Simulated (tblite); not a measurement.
# C3H7NSi (SMILES C#CCN[SiH3]) at GFN2-xTB

What is the vertical singlet–triplet gap of C3H7NSi at GFN2-xTB? 

The calculation is run with tblite 0.8.0.

11 further runs of the same task are left out: 11 set aside as unsound or not needed.

## 1. The system as given

C3H7NSi has 12 atoms, charge 0, and is taken as a singlet. SMILES: `C#CCN[SiH3]`. The coordinates come from a GFN2-xTB relaxation. This is one conformer, not always the lowest.

Bond lengths: C1–C2 1.197 Å, C2–C3 1.452 Å, C3–N4 1.447 Å, N4–Si5 1.716 Å, C1–H6 1.049 Å, C3–H7 1.103 Å, C3–H8 1.094 Å, N4–H9 1.009 Å, Si5–H10 1.459 Å, Si5–H11 1.473 Å, Si5–H12 1.464 Å. Some angles: C1–C2–C3 176.5°, C2–C3–N4 111.1°, C3–N4–Si5 123.7°, C2–C1–H6 178.0°, C2–C3–H7 108.4°, C2–C3–H8 109.3°, N4–C3–H7 112.0°, N4–C3–H8 108.1°, C3–N4–H9 111.6°, Si5–N4–H9 119.0°.

## 2. Energy and forces at GFN2-xTB

Input file calc.py:

```python
import json
import numpy as np
from ase import Atoms
from ase.units import Bohr
from tblite.ase import TBLite
from ase.units import Debye

molecule = Atoms(["C", "C", "C", "N", "Si", "H", "H", "H", "H", "H", "H", "H"], positions=Bohr * np.array([
    [-2.945384, 4.286806, 2.264308],
    [-1.810547, 2.346019, 2.021157],
    [-0.329190, 0.070751, 1.620194],
    [0.800734, 0.059791, -0.870294],
    [1.597253, -2.643424, -2.473085],
    [-3.984620, 5.955774, 2.518079],
    [1.104091, -0.057467, 3.128517],
    [-1.561235, -1.582476, 1.774264],
    [1.794767, 1.653888, -1.196764],
    [2.354977, -1.751153, -4.969413],
    [3.657867, -4.123307, -1.327551],
    [-0.678733, -4.215223, -2.489431],
]))
start = molecule.get_positions()

molecule.calc = TBLite(
    method="GFN2-xTB",
    multiplicity=1,
    accuracy=0.1,
    spin_polarization=1.0,
    verbosity=0,
)
print(f"Potential energy: {molecule.get_potential_energy():.6f} eV")
print(f"Dipole: {np.linalg.norm(molecule.get_dipole_moment()) / Debye:.4f} D")
print("Charges:", np.round(molecule.get_charges(), 4))
print("Forces (eV/angstrom):")
for a, F in zip(molecule, molecule.get_forces()):
    print(f"{a.symbol:<2} {F[0]:11.6f} {F[1]:11.6f} {F[2]:11.6f}")
json.dump(dict(energy=molecule.get_potential_energy(), forces=molecule.get_forces().tolist(), dipole=molecule.get_dipole_moment().tolist(), charges=molecule.get_charges().tolist(),
               symbols=molecule.get_chemical_symbols(), start=start.tolist(), final=molecule.positions.tolist()), open("results.json", "w"))
```

On the command line:

```console
$ python calc.py
```

What it wrote:

```text
Potential energy: -396.874809 eV
Dipole: 0.8842 D
Charges: [-0.1061 -0.0284  0.038  -0.3298  0.4598  0.078   0.0297  0.0468  0.14
 -0.1154 -0.1074 -0.1051]
Forces (eV/angstrom):
C    -0.015542    0.009010    0.002696
C     0.016081   -0.007080    0.001908
C    -0.001693   -0.003983   -0.000849
N     0.008248    0.006704   -0.003019
Si   -0.010829    0.001634   -0.000753
H    -0.000773    0.003761   -0.001005
H     0.003635    0.000001    0.002649
H    -0.001037   -0.001058   -0.000373
H    -0.007926   -0.002312    0.000350
H     0.002654    0.001487   -0.007032
H     0.011965   -0.008562    0.009434
H    -0.004784    0.000399   -0.004007
```

It took 0.35 s on 1 thread of Intel Xeon at 2.70GHz, shared host.

## 3. The triplet

Input file job.py:

```python
# GFN2-xTB energy and gradient
import json
import numpy as np
from tblite.interface import Calculator

symbols = ["C", "C", "C", "N", "Si", "H", "H", "H", "H", "H", "H", "H"]
numbers = np.array([6, 6, 6, 7, 14, 1, 1, 1, 1, 1, 1, 1])
positions = np.array([
    [-1.558630, 2.268480, 1.198220],
    [-0.958100, 1.241460, 1.069550],
    [-0.174200, 0.037440, 0.857370],
    [0.423730, 0.031640, -0.460540],
    [0.845230, -1.398840, -1.308700],
    [-2.108570, 3.151660, 1.332510],
    [0.584260, -0.030410, 1.655540],
    [-0.826170, -0.837410, 0.938900],
    [0.949750, 0.875200, -0.633300],
    [1.246200, -0.926670, -2.629700],
    [1.935660, -2.181960, -0.702510],
    [-0.359170, -2.230600, -1.317350],
]) / 0.529177210903

calc = Calculator("GFN2-xTB", numbers, positions, charge=0, uhf=2)
calc.set("accuracy", 0.1)
calc.add("spin-polarization", 1.0)
wfn = calc.singlepoint()

print(f"total energy: {wfn.get('energy') * 627.5095:.8f} kcal/mol")
eps = np.atleast_2d(wfn.get("orbital-energies")) * 27.211386
occ = np.atleast_2d(wfn.get("orbital-occupations"))
filled = occ.sum(axis=0) if eps.shape[0] == 1 else occ[0]
homo = np.nonzero(filled > 0.5)[0].max()
print(f"HOMO {eps[0, homo]:.4f} eV")
if homo + 1 < eps.shape[1]:
    print(f"LUMO {eps[0, homo + 1]:.4f} eV, gap {eps[0, homo + 1] - eps[0, homo]:.4f} eV")
mu = wfn.get("dipole") * 2.541746
print(f"Dipole moment: {np.linalg.norm(mu):.4f} D, components " + " ".join(f"{c:.4f}" for c in mu))
q = wfn.get("charges")
g = wfn.get("gradient")
print("atom     charge      dE/dx        dE/dy        dE/dz   (Eh/bohr)")
for i, s in enumerate(symbols):
    print(f"{s:<2}{i + 1:<3} {q[i]:9.4f} {g[i, 0]:12.7f} {g[i, 1]:12.7f} {g[i, 2]:12.7f}")
print(f"gradient norm {np.linalg.norm(g):.6f} Eh/bohr")
out = {k: np.asarray(wfn.get(k)).tolist() for k in ("energy", "gradient", "charges", "dipole", "orbital-energies", "orbital-occupations")}
out.update(symbols=symbols, positions=(positions * 0.529177210903).tolist())
json.dump(out, open("results.json", "w"))
```

On the command line:

```console
$ python job.py
```

What it wrote:

```text
------------------------------------------------------------
  cycle        total energy    energy error   density error
------------------------------------------------------------
      1     -13.97679394268  -1.4241997E+01   1.9327745E-01
      2     -13.75218618974   2.2460775E-01   2.5497492E-01
      3     -14.28873763960  -5.3655145E-01   1.7378594E-01
      4     -14.15754195688   1.3119568E-01   1.5244551E-01
      5     -14.13249043554   2.5051521E-02   1.4230226E-01
      6     -14.17374782895  -4.1257393E-02   1.3043726E-01
      7     -14.33154132800  -1.5779350E-01   6.2788114E-02
      8     -14.35156533053  -2.0024003E-02   4.9199541E-02
      9     -14.34134013254   1.0225198E-02   5.2617157E-02
     10     -14.38309973768  -4.1759605E-02   1.2765430E-02
     11     -14.37880136767   4.2983700E-03   2.0387832E-02
     12     -14.37865114128   1.5022640E-04   2.0592241E-02
     13     -14.38305770585  -4.4065646E-03   8.1969996E-03
     14     -14.38116006463   1.8976412E-03   1.2357126E-02
     15     -14.38158195074  -4.2188610E-04   1.0585933E-02
     16     -14.38264464691  -1.0626962E-03   7.4042690E-03
     17     -14.38331626837  -6.7162146E-04   4.5145153E-03
     18     -14.38349889458  -1.8262622E-04   1.0888514E-03
     19     -14.38349743773   1.4568550E-06   8.4558657E-04
     20     -14.38350194307  -4.5053432E-06   6.6438607E-04
     21     -14.38350676845  -4.8253797E-06   1.1163799E-04
     22     -14.38350685436  -8.5902396E-08   6.6760398E-05
     23     -14.38350688176  -2.7406767E-08   3.3359172E-05
     24     -14.38350689639  -1.4631800E-08   1.0457371E-05
     25     -14.38350689741  -1.0158203E-09   7.2866266E-06
     26     -14.38350689825  -8.3558227E-10   2.0611041E-06
     27     -14.38350689830  -5.4098948E-11   1.2068551E-06
------------------------------------------------------------

 total:                                   0.026 sec
total energy: -9025.78722200 kcal/mol
HOMO -4.8096 eV
LUMO -4.0958 eV, gap 0.7138 eV
Dipole moment: 2.4639 D, components 0.9882 0.9977 2.0246
atom     charge      dE/dx        dE/dy        dE/dz   (Eh/bohr)
C 1     -0.1276    0.0299290   -0.0559496   -0.0058289
C 2     -0.0676   -0.0422971    0.0669463    0.0009834
C 3      0.0260    0.0331626   -0.0256414   -0.0107274
N 4     -0.2335   -0.0082516   -0.0128183   -0.0325529
Si5      0.2864   -0.0112864    0.0449224    0.0467360
H 6      0.0606    0.0006440    0.0011424    0.0010620
H 7      0.0730   -0.0026275   -0.0010922    0.0053325
H 8      0.0577   -0.0021149    0.0053891    0.0034397
H 9      0.1483    0.0009684   -0.0121361    0.0077974
H 10    -0.1128   -0.0020913   -0.0043520   -0.0033974
H 11    -0.0247    0.0000244   -0.0034630   -0.0042327
H 12    -0.0858    0.0039403   -0.0029478   -0.0086116
gradient norm 0.135214 Eh/bohr
```

Wall time 0.29 s (1 thread of Intel Xeon at 2.70GHz, shared host).

## 4. Results

At GFN2-xTB:

| quantity | value |
| --- | --- |
| singlet: total energy | -14.58488 Eh |
| singlet: dipole moment | 0.88 D |
| singlet: largest force on an atom | 0.018 eV/Å |
| triplet: total energy | -14.38351 Eh |
| triplet: dipole moment | 2.46 D |
| triplet: HOMO energy (as the program lists it) | -4.81 eV |
| triplet: LUMO energy (as the program lists it) | -4.10 eV |
| triplet: largest force on an atom | 4.072 eV/Å |
| vertical energy of the triplet above the singlet | 5.480 eV |

At this shape the triplet lies 5.48 eV (126 kcal/mol) above the singlet. Mulliken charges (singlet) run from -0.33 on N4 to +0.46 on Si5. Mulliken charges (triplet) run from -0.23 on N4 to +0.29 on Si5.
